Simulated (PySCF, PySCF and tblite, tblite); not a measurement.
# isoxazole-5-carboxylic acid (C₄H₃NO₃): a path driven as rotation about a bond, and NMR exchange, part 2 of 2

PySCF and tblite. Atoms count from 0.

## Step 10: Shieldings, start: PBE0/6-311G**

What the job is given:

```
{"job": {"kind": "nmr", "xc": "PBE0", "basis": "6-311G**", "pop": false}, "charge": 0, "multiplicity": 1}
O      2.023246    -0.750396    -1.061240
C      1.547457    -0.163392    -0.124734
O      2.266450     0.377179     0.857235
C      0.100426     0.034827     0.061047
C     -0.954388    -0.373715    -0.720879
C     -2.078061     0.111047    -0.022677
N     -1.710223     0.740939     1.060853
O     -0.374367     0.701611     1.124781
H      3.213745     0.229162     0.707102
H     -0.913404    -0.925435    -1.635235
H     -3.115456     0.020843    -0.272215
```

Output:

```text
coarse grid: 10528 points
cycle   1  E = -434.0611541553  dE =  1.867e+00  |g| = 9.886e-01  |ddm| = 3.190e+00
cycle   2  E = -433.6609176380  dE =  4.002e-01  |g| = 1.771e+00  |ddm| = 2.325e+00
cycle   3  E = -434.2197517130  dE = -5.588e-01  |g| = 3.197e-01  |ddm| = 1.692e+00
cycle   4  E = -434.2365879404  dE = -1.684e-02  |g| = 1.161e-01  |ddm| = 2.880e-01
cycle   5  E = -434.2387504202  dE = -2.162e-03  |g| = 2.719e-02  |ddm| = 7.805e-02
cycle   6  E = -434.2388522993  dE = -1.019e-04  |g| = 1.507e-02  |ddm| = 2.456e-02
cycle   7  E = -434.2388958195  dE = -4.352e-05  |g| = 2.961e-03  |ddm| = 1.109e-02
cycle   8  E = -434.2388975072  dE = -1.688e-06  |g| = 8.818e-04  |ddm| = 2.679e-03
final grid: 105568 points
cycle   9  E = -434.2458546591  dE = -2.931e-05  |g| = 1.378e-02  |ddm| = 2.749e-02
cycle  10  E = -434.2457858321  dE =  6.883e-05  |g| = 2.389e-02  |ddm| = 2.242e-02
cycle  11  E = -434.2458852243  dE = -9.939e-05  |g| = 2.256e-03  |ddm| = 1.568e-02
cycle  12  E = -434.2458861469  dE = -9.226e-07  |g| = 5.776e-04  |ddm| = 1.724e-03
cycle  13  E = -434.2458862005  dE = -5.358e-08  |g| = 1.752e-04  |ddm| = 3.819e-04
cycle  14  E = -434.2458862065  dE = -5.962e-09  |g| = 6.059e-05  |ddm| = 1.604e-04
cycle  15  E = -434.2458862071  dE = -5.814e-10  |g| = 1.949e-05  |ddm| = 5.293e-05
converged SCF energy = -434.2458862071

GIAO shielding tensors (ppm)
atom      isotropic    diamagn.    paramagn.     s11        s22        s33       span
  0 O      -78.424     399.921    -478.345   -281.170   -225.963    271.861    553.030
  1 C       31.414     247.404    -215.990    -66.892     80.020     81.114    148.006
  2 O      137.501     383.207    -245.706     -4.936    169.270    248.168    253.104
  3 C       23.141     258.405    -235.265    -52.424     21.379    100.467    152.891
  4 C       70.793     255.898    -185.104    -13.030     63.680    161.730    174.761
  5 C       38.090     253.518    -215.427    -67.271     46.614    134.928    202.200
  6 N     -161.271     318.075    -479.346   -442.999   -116.362     75.548    518.547
  7 O      -70.981     394.113    -465.094   -213.970   -163.833    164.860    378.830
  8 H       25.824      28.376      -2.552     21.158     22.689     33.625     12.467
  9 H       24.705      32.044      -7.338     22.522     24.103     27.490      4.968
 10 H       23.592      29.126      -5.534     22.240     22.305     26.231      3.990
```

Run time: 13 s. Hardware: 1 thread of Arm Neoverse V2, shared host; peak memory 0.73 GiB.

Key values: HOMO -8.16 eV, LUMO -1.87 eV; dipole 1.16 D.

## Step 11: Single-point energy, saddle of leg 1: PBE0/6-311G**

What the job is given:

```
{"job": {"kind": "sp", "xc": "PBE0", "basis": "6-311G**", "pop": false}, "charge": 0, "multiplicity": 1}
O      2.009835    -0.847296    -1.183256
C      1.587417    -0.340912    -0.184762
O      2.368373    -0.045447     0.889287
C      0.155313    -0.052099     0.022123
C     -0.948304    -0.393131    -0.725653
C     -2.016615     0.174585    -0.003088
N     -1.577301     0.792688     1.060296
O     -0.245945     0.660502     1.090300
H      2.704119     0.855105     0.890417
H     -0.972444    -0.957661    -1.632726
H     -3.064447     0.153666    -0.222938
```

Output:

```text
coarse grid: 10528 points
cycle   1  E = -434.0274230168  dE =  1.860e+00  |g| = 1.021e+00  |ddm| = 3.175e+00
cycle   2  E = -433.5550033534  dE =  4.724e-01  |g| = 1.889e+00  |ddm| = 2.388e+00
cycle   3  E = -434.2026446221  dE = -6.476e-01  |g| = 2.957e-01  |ddm| = 1.739e+00
cycle   4  E = -434.2166653413  dE = -1.402e-02  |g| = 1.205e-01  |ddm| = 3.011e-01
cycle   5  E = -434.2189897786  dE = -2.324e-03  |g| = 2.794e-02  |ddm| = 8.910e-02
cycle   6  E = -434.2190994924  dE = -1.097e-04  |g| = 1.508e-02  |ddm| = 2.420e-02
cycle   7  E = -434.2191425738  dE = -4.308e-05  |g| = 3.068e-03  |ddm| = 1.131e-02
cycle   8  E = -434.2191443371  dE = -1.763e-06  |g| = 9.966e-04  |ddm| = 2.721e-03
final grid: 105568 points
cycle   9  E = -434.2268954281  dE = -2.668e-05  |g| = 1.436e-02  |ddm| = 2.605e-02
cycle  10  E = -434.2268129205  dE =  8.251e-05  |g| = 2.570e-02  |ddm| = 2.433e-02
cycle  11  E = -434.2269290501  dE = -1.161e-04  |g| = 2.340e-03  |ddm| = 1.690e-02
cycle  12  E = -434.2269300199  dE = -9.698e-07  |g| = 5.598e-04  |ddm| = 2.039e-03
cycle  13  E = -434.2269300671  dE = -4.713e-08  |g| = 1.982e-04  |ddm| = 4.358e-04
cycle  14  E = -434.2269300743  dE = -7.203e-09  |g| = 6.931e-05  |ddm| = 1.775e-04
cycle  15  E = -434.2269300751  dE = -8.549e-10  |g| = 1.661e-05  |ddm| = 5.395e-05
converged SCF energy = -434.2269300751
```

Wall time 7.1 s (1 thread of Arm Neoverse V2, shared host); peak memory 0.59 GiB.

In short: HOMO -8.23 eV, LUMO -2.16 eV; dipole 1.84 D.

## Step 12: Shieldings, end: PBE0/6-311G**

What the job is given:

```
{"job": {"kind": "nmr", "xc": "PBE0", "basis": "6-311G**", "pop": false}, "charge": 0, "multiplicity": 1}
O      2.017774    -1.033557    -1.208715
C      1.654175    -0.362101    -0.286410
O      2.500818     0.161747     0.604902
C      0.224657    -0.047281    -0.044715
C     -0.913176    -0.397045    -0.725581
C     -1.941885     0.221034     0.019073
N     -1.453234     0.870394     1.038199
O     -0.117345     0.716357     1.015427
H      2.050979     0.679549     1.289433
H     -0.987596    -0.994854    -1.607907
H     -2.998036     0.210031    -0.157011
```

Output:

```text
coarse grid: 10528 points
cycle   1  E = -434.0471643608  dE =  1.863e+00  |g| = 1.010e+00  |ddm| = 3.153e+00
cycle   2  E = -433.5318896192  dE =  5.153e-01  |g| = 1.932e+00  |ddm| = 2.596e+00
cycle   3  E = -434.2159991182  dE = -6.841e-01  |g| = 3.205e-01  |ddm| = 1.978e+00
cycle   4  E = -434.2325009274  dE = -1.650e-02  |g| = 1.275e-01  |ddm| = 3.250e-01
cycle   5  E = -434.2351749356  dE = -2.674e-03  |g| = 2.552e-02  |ddm| = 9.355e-02
cycle   6  E = -434.2352699635  dE = -9.503e-05  |g| = 1.470e-02  |ddm| = 2.394e-02
cycle   7  E = -434.2353121517  dE = -4.219e-05  |g| = 3.413e-03  |ddm| = 1.128e-02
cycle   8  E = -434.2353143855  dE = -2.234e-06  |g| = 9.402e-04  |ddm| = 2.913e-03
final grid: 105568 points
cycle   9  E = -434.2425325686  dE = -3.050e-05  |g| = 1.382e-02  |ddm| = 2.644e-02
cycle  10  E = -434.2424638745  dE =  6.869e-05  |g| = 2.389e-02  |ddm| = 2.356e-02
cycle  11  E = -434.2425633809  dE = -9.951e-05  |g| = 2.249e-03  |ddm| = 1.626e-02
cycle  12  E = -434.2425642701  dE = -8.892e-07  |g| = 6.041e-04  |ddm| = 2.003e-03
cycle  13  E = -434.2425643278  dE = -5.774e-08  |g| = 1.794e-04  |ddm| = 4.623e-04
cycle  14  E = -434.2425643339  dE = -6.088e-09  |g| = 6.565e-05  |ddm| = 1.712e-04
cycle  15  E = -434.2425643347  dE = -7.307e-10  |g| = 1.693e-05  |ddm| = 5.447e-05
converged SCF energy = -434.2425643347

GIAO shielding tensors (ppm)
atom      isotropic    diamagn.    paramagn.     s11        s22        s33       span
  0 O      -91.288     399.042    -490.331   -361.877   -212.802    300.814    662.692
  1 C       35.203     244.952    -209.749    -61.627     81.241     85.994    147.621
  2 O      142.420     387.302    -244.882    -26.194    219.545    233.910    260.104
  3 C       21.906     263.212    -241.306    -51.621     18.610     98.729    150.351
  4 C       73.203     256.587    -183.384     -7.806     64.345    163.070    170.876
  5 C       36.701     253.901    -217.199    -68.582     45.636    133.051    201.632
  6 N     -156.523     318.092    -474.614   -428.584   -108.578     67.595    496.179
  7 O      -52.601     398.440    -451.041   -162.526   -148.961    153.684    316.210
  8 H       24.401      32.301      -7.899     17.831     25.340     30.033     12.201
  9 H       24.839      32.308      -7.468     22.500     24.571     27.447      4.948
 10 H       23.572      29.423      -5.852     22.220     22.300     26.194      3.973
```

Run time: 13 s. Hardware: 1 thread of Arm Neoverse V2, shared host; peak memory 0.81 GiB.

Key values: HOMO -8.40 eV, LUMO -2.04 eV; dipole 2.66 D.

## Step 13: Second level: PBE0/6-311G** + D3(BJ)

What the job is given:

```
{"job": {"smiles": "O=C(O)c1ccno1", "charge": 0, "mult": 1, "motion": "rotation", "what": "ester", "atoms": [1, 2], "drives": [{"terms": [["t", [0, 1, 2, 8], 0.5], ["t", [3, 1, 2, 8], 0.5]], "by": 180, "n": 12}], "study": "path", "level": {"kind": "nmr", "xc": "PBE0", "basis": "6-311G**", "wide": true}, "fields": [100, 360, 500], "first": 4, "seed": 474, "kind": "pathvar"}, "charge": 0, "multiplicity": 1}
O      2.023246    -0.750396    -1.061240
C      1.547457    -0.163392    -0.124734
O      2.266450     0.377179     0.857235
C      0.100426     0.034827     0.061047
C     -0.954388    -0.373715    -0.720879
C     -2.078061     0.111047    -0.022677
N     -1.710223     0.740939     1.060853
O     -0.374367     0.701611     1.124781
H      3.213745     0.229162     0.707102
H     -0.913404    -0.925435    -1.635235
H     -3.115456     0.020843    -0.272215
```

Output:

```text
stationary points (kcal/mol above the start)
  n  kind          group   xTB      DFT    lowest mode
  0  minimum      Cs       0.00     0.00      59.4
  1  saddle       C1      12.46    11.85    -627.7
  2  minimum      Cs       3.50     1.97      76.1

GFN2-xTB energies: T/K, barrier G, reaction G (kcal/mol), k forward, k back (1/s)
 150.00    11.35     3.39   0.000182       15.6
 200.00    11.35     3.39       3.27   1.67e+04
 250.00    11.36     3.39   1.22e+03   1.13e+06
 298.15    11.37     3.39   5.73e+04   1.76e+07
 350.00    11.39     3.39   1.12e+06   1.47e+08
 400.00    11.42     3.38   9.63e+06   6.79e+08
 500.00    11.49     3.36   1.99e+08   5.86e+09

PBE0/pcSseg-1 + D3(BJ), IEF-PCM benzene energies: T/K, barrier G, reaction G (kcal/mol), k forward, k back (1/s)
 150.00    10.39     1.77    0.00463       1.75
 200.00    10.39     1.78       37.1   3.23e+03
 250.00    10.40     1.78   8.52e+03   3.05e+05
 298.15    10.41     1.78   2.92e+05   5.86e+06
 350.00    10.43     1.77    4.5e+06   5.75e+07
 400.00    10.45     1.77   3.24e+07   2.99e+08
 500.00    10.52     1.75   5.25e+08   3.04e+09

PBE0/6-311G** + D3(BJ) energies: T/K, barrier G, reaction G (kcal/mol), k forward, k back (1/s)
 150.00    10.75     1.85    0.00137      0.692
 200.00    10.75     1.86       14.9   1.61e+03
 250.00    10.76     1.86   4.11e+03   1.75e+05
 298.15    10.77     1.86   1.59e+05   3.67e+06
 350.00    10.79     1.86   2.67e+06   3.86e+07
 400.00    10.81     1.85   2.06e+07   2.11e+08
 500.00    10.88     1.83   3.65e+08    2.3e+09
```

Wall time 81 s (1 thread of Arm Neoverse V2, shared host); peak memory 0.83 GiB. This counts the runs that the step sums up.

Barriers by level (kcal/mol; entropies in cal/(mol K)). Zero-point and thermal terms come from xTB in every row. ΔG‡ leaves symmetry out; the rate counts equivalent paths (a factor of 2); effective ΔG‡, where given, is the barrier that would give that rate by Eyring's equation alone:

| level | ΔE‡ | with zero-point | ΔH‡ | ΔS‡ | ΔG‡ (298 K) | ΔE of reaction | k at 298 K (1/s) | effective ΔG‡ |
| --- | --- | --- | --- | --- | --- | --- | --- | --- |
| GFN2-xTB | 12.46 | 11.35 | 11.27 | -0.4 | 11.37 | 3.50 | 5.7e+04 | 10.96 |
| PBE0/pcSseg-1 + D3(BJ), IEF-PCM benzene | 11.49 | 10.38 | 10.30 | -0.4 | 10.41 | 1.89 | 2.9e+05 | 10.00 |
| PBE0/6-311G** + D3(BJ) | 11.85 | 10.75 | 10.66 | -0.4 | 10.77 | 1.97 | 1.6e+05 | 10.36 |

## Step 14: Results

The summary covers parts 1 to 2.

| quantity | value |
| --- | --- |
| barrier (PBE0/pcSseg-1 + D3(BJ), IEF-PCM benzene) | ΔE‡ 11.5, ΔG‡(298 K) 10.4 kcal/mol |
| barrier (GFN2-xTB) | ΔE‡ 12.5 kcal/mol |
| rate at 298 K | 2.9e+05 s⁻¹ |
| end of the path | 1.9 kcal/mol from the start |

What this shows: The barrier is 11.5 kcal/mol at the DFT level (xTB: 12.5); with thermal terms and the count of paths the DFT value gives a rate of 2.9e+05 s⁻¹ at 298 K. An error of 1.4 kcal/mol changes that rate tenfold. PBE0/6-311G** + D3(BJ) moves the barrier from 11.5 to 11.8 kcal/mol.
